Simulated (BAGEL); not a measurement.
# doublet CH4AlNO+: levels of theory compared

We compute a comparison of 6 runs (UHF/STO-3G, UHF/3-21G, ROHF/6-31G*, UHF/6-31G*, ROHF/cc-pVDZ, UHF/cc-pVDZ) of doublet CH4AlNO+. 

The calculation is run with BAGEL 1.2.2.

1 further run of the same task is left out (set aside as unsound or not needed).

## Step 1: The system as given

CH4AlNO+: 8 atoms, total charge +1, spin state doublet. SMILES of the parent species: `N[C](=O)[AlH2]`. The coordinates come from a PBE0-D4/def2-TZVP relaxation. That shape belongs to the parent species and isn't relaxed for this state.

Bond lengths: N1–C2 1.358 Å, C2–O3 1.222 Å, C2–Al4 2.013 Å, N1–H5 1.004 Å, N1–H6 1.010 Å, Al4–H7 1.578 Å, Al4–H8 1.593 Å. Angles: N1–C2–O3 121.6°, N1–C2–Al4 120.9°, O3–C2–Al4 117.5°, C2–N1–H5 121.5°, C2–N1–H6 119.5°, C2–Al4–H7 117.8°, C2–Al4–H8 120.0°, H5–N1–H6 119.0°, H7–Al4–H8 122.2°.

## Step 2: A single-point energy at UHF/STO-3G (density fitting with qzvpp-jkfit) (run 1)

The input, calc.json:

```json
{ "bagel": [

{
  "title": "molecule",
  "basis": "sto-3g",
  "df_basis": "qzvpp-jkfit",
  "angstrom": "true",
  "geometry": [
    { "atom": "N", "xyz": [    0.485000,    0.783600,    1.120300 ] },
    { "atom": "C", "xyz": [   -0.361200,    0.556400,    0.082300 ] },
    { "atom": "O", "xyz": [   -1.264800,    1.333400,   -0.188100 ] },
    { "atom": "Al", "xyz": [   -0.166600,   -1.082600,   -1.070200 ] },
    { "atom": "H", "xyz": [    1.228100,    0.145700,    1.341300 ] },
    { "atom": "H", "xyz": [    0.368500,    1.613300,    1.684600 ] },
    { "atom": "H", "xyz": [   -1.194900,   -1.277800,   -2.250500 ] },
    { "atom": "H", "xyz": [    0.998000,   -2.129000,   -0.775700 ] }
  ]
},
{
  "title": "uhf",
  "charge": 1,
  "nopen": 1
},
{
  "title": "print",
  "file": "orbitals.molden",
  "orbitals": "true"
}

]}
```

Run with:

```sh
$ BAGEL_NUM_THREADS=1 BAGEL calc.json > calc.out
```

Standard output:

```text
* using 1 threads per process

  ===============================================================
  ===============================================================

  *** Geometry ***

  { "atom" : "N", "xyz" : [      0.916517,      1.480789,      2.117060 ] },
  { "atom" : "C", "xyz" : [     -0.682569,      1.051444,      0.155524 ] },
  { "atom" : "O", "xyz" : [     -2.390126,      2.519761,     -0.355457 ] },
  { "atom" : "Al", "xyz" : [     -0.314828,     -2.045818,     -2.022385 ] },
  { "atom" : "H", "xyz" : [      2.320773,      0.275333,      2.534690 ] },
  { "atom" : "H", "xyz" : [      0.696364,      3.048695,      3.183433 ] },
  { "atom" : "H", "xyz" : [     -2.258034,     -2.414692,     -4.252829 ] },
  { "atom" : "H", "xyz" : [      1.885947,     -4.023227,     -1.465861 ] },

  Number of auxiliary basis functions:      429

  Since a DF basis is specified, we compute 2- and 3-index integrals:
    o Being stored without compression. Storage requirement is 0.003 GB

  Number of basis functions:       28
  Number of electrons      :       38

    * METHOD: MOLECULE                             0.13

  *** Open-shell HF ***

  === Nuclear Repulsion ===
   140.2311292414

      * DIIS with orbital gradients will be used.

  === UHF iteration (sto-3g) ===
      0       -405.90155584          0.05339109           0.02
      1       -406.00313846          0.04790982           0.02
      2       -406.06910413          0.02860565           0.02
      3       -406.11847629          0.00647433           0.02
      4       -406.13131927          0.00277839           0.02
      5       -406.13363342          0.00109644           0.02
      6       -406.13388302          0.00065666           0.02
      7       -406.13403194          0.00033189           0.02
      8       -406.13409301          0.00012055           0.02
      9       -406.13410072          0.00004000           0.03
[... 10 lines of this table left out ...]
     20       -406.13410180          0.00000003           0.02
     21       -406.13410180          0.00000002           0.02
     22       -406.13410180          0.00000002           0.02
     23       -406.13410180          0.00000001           0.02
    * SCF iteration converged.

    * S^2 (UHF) is 0.7658

    * Permanent dipole moment:
           (   -0.576412,    -0.114201,    -0.673019) a.u.

    * METHOD: UHF                                  0.66

    * METHOD: PRINT                                0.00

  ===============================================================
```

Run time: 0.91 s. Hardware: 1 thread of Arm Neoverse V1, shared host.

## Step 3: The energy at UHF/3-21G (density fitting with qzvpp-jkfit) (run 2)

The input, hf.json:

```json
{ "bagel" : [

{
  "title" : "molecule",
  "basis" : "3-21g",
  "df_basis" : "qzvpp-jkfit",
  "angstrom" : true,
  "geometry" : [
    { "atom" : "N", "xyz" : [       0.485000,       0.783600,       1.120300 ] },
    { "atom" : "C", "xyz" : [      -0.361200,       0.556400,       0.082300 ] },
    { "atom" : "O", "xyz" : [      -1.264800,       1.333400,      -0.188100 ] },
    { "atom" : "Al", "xyz" : [      -0.166600,      -1.082600,      -1.070200 ] },
    { "atom" : "H", "xyz" : [       1.228100,       0.145700,       1.341300 ] },
    { "atom" : "H", "xyz" : [       0.368500,       1.613300,       1.684600 ] },
    { "atom" : "H", "xyz" : [      -1.194900,      -1.277800,      -2.250500 ] },
    { "atom" : "H", "xyz" : [       0.998000,      -2.129000,      -0.775700 ] }
  ]
},

{
  "title" : "uhf",
  "charge" : 1,
  "nopen" : 1
},

{
  "title" : "print",
  "file" : "orbitals.molden",
  "orbitals" : true
}

]}
```

Run with:

```sh
$ BAGEL_NUM_THREADS=1 BAGEL hf.json > hf.out
```

Standard output:

```text
* using 1 threads per process

  ===============================================================
  ===============================================================

  *** Geometry ***

  { "atom" : "N", "xyz" : [      0.916517,      1.480789,      2.117060 ] },
  { "atom" : "C", "xyz" : [     -0.682569,      1.051444,      0.155524 ] },
  { "atom" : "O", "xyz" : [     -2.390126,      2.519761,     -0.355457 ] },
  { "atom" : "Al", "xyz" : [     -0.314828,     -2.045818,     -2.022385 ] },
  { "atom" : "H", "xyz" : [      2.320773,      0.275333,      2.534690 ] },
  { "atom" : "H", "xyz" : [      0.696364,      3.048695,      3.183433 ] },
  { "atom" : "H", "xyz" : [     -2.258034,     -2.414692,     -4.252829 ] },
  { "atom" : "H", "xyz" : [      1.885947,     -4.023227,     -1.465861 ] },

  Number of auxiliary basis functions:      429

  Since a DF basis is specified, we compute 2- and 3-index integrals:
    o Being stored without compression. Storage requirement is 0.008 GB

  Number of basis functions:       48
  Number of electrons      :       38

    * METHOD: MOLECULE                             0.13

  *** Open-shell HF ***

  === Nuclear Repulsion ===
   140.2311292414

      * DIIS with orbital gradients will be used.

  === UHF iteration (3-21g) ===
      0       -408.65246351          0.05196287           0.04
      1       -408.73459455          0.04925129           0.04
      2       -408.77089081          0.04016669           0.04
      3       -408.84083371          0.00566686           0.04
      4       -408.84889742          0.00449911           0.04
      5       -408.85732290          0.00218407           0.05
      6       -408.85969540          0.00082460           0.05
      7       -408.85986880          0.00055773           0.05
      8       -408.85998758          0.00035050           0.05
      9       -408.86003915          0.00017661           0.05
[... 14 lines of this table left out ...]
     24       -408.86006263          0.00000003           0.05
     25       -408.86006263          0.00000002           0.04
     26       -408.86006263          0.00000001           0.04
     27       -408.86006263          0.00000001           0.04
    * SCF iteration converged.

    * S^2 (UHF) is 0.7673

    * Permanent dipole moment:
           (   -0.829837,    -0.081876,    -0.900986) a.u.

    * METHOD: UHF                                  1.38

    * METHOD: PRINT                                0.01

  ===============================================================
```

It took 1.6 s on 1 thread of Arm Neoverse V1, shared host.

Runs 3 to 5 aren't shown in full; the table further down has their settings and results.

## Step 4: The energy at UHF/cc-pVDZ (density fitting with qzvpp-jkfit) (run 6)

The input, job.json:

```json
{ "bagel" : [

{
  "title" : "molecule",
  "basis" : "cc-pvdz.json",
  "df_basis" : "qzvpp-jkfit",
  "angstrom" : true,
  "geometry" : [
    { "atom" : "N", "xyz" : [    0.485000,    0.783600,    1.120300 ] },
    { "atom" : "C", "xyz" : [   -0.361200,    0.556400,    0.082300 ] },
    { "atom" : "O", "xyz" : [   -1.264800,    1.333400,   -0.188100 ] },
    { "atom" : "Al", "xyz" : [   -0.166600,   -1.082600,   -1.070200 ] },
    { "atom" : "H", "xyz" : [    1.228100,    0.145700,    1.341300 ] },
    { "atom" : "H", "xyz" : [    0.368500,    1.613300,    1.684600 ] },
    { "atom" : "H", "xyz" : [   -1.194900,   -1.277800,   -2.250500 ] },
    { "atom" : "H", "xyz" : [    0.998000,   -2.129000,   -0.775700 ] }
  ]
},
{ "title" : "uhf", "charge" : 1, "nopen" : 1 },
{ "title" : "print", "file" : "orbitals.molden", "orbitals" : true }

]}
```

The basis set cc-pVDZ is read from a file made from the Basis Set Exchange's data (not shown).

Run with:

```sh
$ BAGEL_NUM_THREADS=1 BAGEL job.json > job.out
```

Standard output:

```text
* using 1 threads per process

  ===============================================================
  ===============================================================

  *** Geometry ***

  { "atom" : "N", "xyz" : [      0.916517,      1.480789,      2.117060 ] },
  { "atom" : "C", "xyz" : [     -0.682569,      1.051444,      0.155524 ] },
  { "atom" : "O", "xyz" : [     -2.390126,      2.519761,     -0.355457 ] },
  { "atom" : "Al", "xyz" : [     -0.314828,     -2.045818,     -2.022385 ] },
  { "atom" : "H", "xyz" : [      2.320773,      0.275333,      2.534690 ] },
  { "atom" : "H", "xyz" : [      0.696364,      3.048695,      3.183433 ] },
  { "atom" : "H", "xyz" : [     -2.258034,     -2.414692,     -4.252829 ] },
  { "atom" : "H", "xyz" : [      1.885947,     -4.023227,     -1.465861 ] },

  Number of auxiliary basis functions:      429

  Since a DF basis is specified, we compute 2- and 3-index integrals:
    o Being stored without compression. Storage requirement is 0.022 GB

  Number of basis functions:       80
  Number of electrons      :       38

    * METHOD: MOLECULE                             0.18

  *** Open-shell HF ***

  === Nuclear Repulsion ===
   140.2311292414

      * DIIS with orbital gradients will be used.

  === UHF iteration (cc-pvdz.json) ===
      0       -410.85623127          0.03546252           0.09
      1       -410.98125696          0.03127090           0.09
      2       -411.03014674          0.02418028           0.08
      3       -411.12332890          0.00377089           0.09
      4       -411.13155202          0.00288517           0.09
      5       -411.13919676          0.00211871           0.08
      6       -411.14641348          0.00082473           0.09
      7       -411.14671199          0.00049560           0.09
      8       -411.14698616          0.00027941           0.08
      9       -411.14704164          0.00016852           0.09
[... 15 lines of this table left out ...]
     25       -411.14709103          0.00000002           0.08
     26       -411.14709103          0.00000002           0.08
     27       -411.14709103          0.00000001           0.08
     28       -411.14709103          0.00000001           0.08
    * SCF iteration converged.

    * S^2 (UHF) is 0.7685

    * Permanent dipole moment:
           (   -0.750955,    -0.172347,    -0.896402) a.u.

    * METHOD: UHF                                  2.57

    * METHOD: PRINT                                0.02

  ===============================================================
```

Wall time 2.9 s (1 thread of Arm Neoverse V1, shared host); peak memory 0.1 GiB.

## Step 5: Overview of the runs

```tsv
run	level	energy (Eh)	⟨S²⟩	wall time
1	UHF/STO-3G (density fitting with qzvpp-jkfit)	-406.134102	0.766	0.91 s
2	UHF/3-21G (density fitting with qzvpp-jkfit)	-408.860063	0.767	1.6 s
3	ROHF/6-31G* (density fitting with qzvpp-jkfit, spherical functions)	-411.107603	0.750	2.2 s
4	UHF/6-31G* (density fitting with qzvpp-jkfit, spherical functions)	-411.114060	0.768	2.4 s
5	ROHF/cc-pVDZ (density fitting with qzvpp-jkfit)	-411.140481	0.750	2.5 s
6	UHF/cc-pVDZ (density fitting with qzvpp-jkfit)	-411.147091	0.768	2.9 s
```

## Step 6: Results

| quantity | value |
| --- | --- |
| run 6: total energy | -411.14709 Eh |
| run 6: ⟨S²⟩ | 0.768 |

What this shows: In run 1 the basis is minimal, so the values are rough. All runs together took 13 s, the longest 2.9 s.
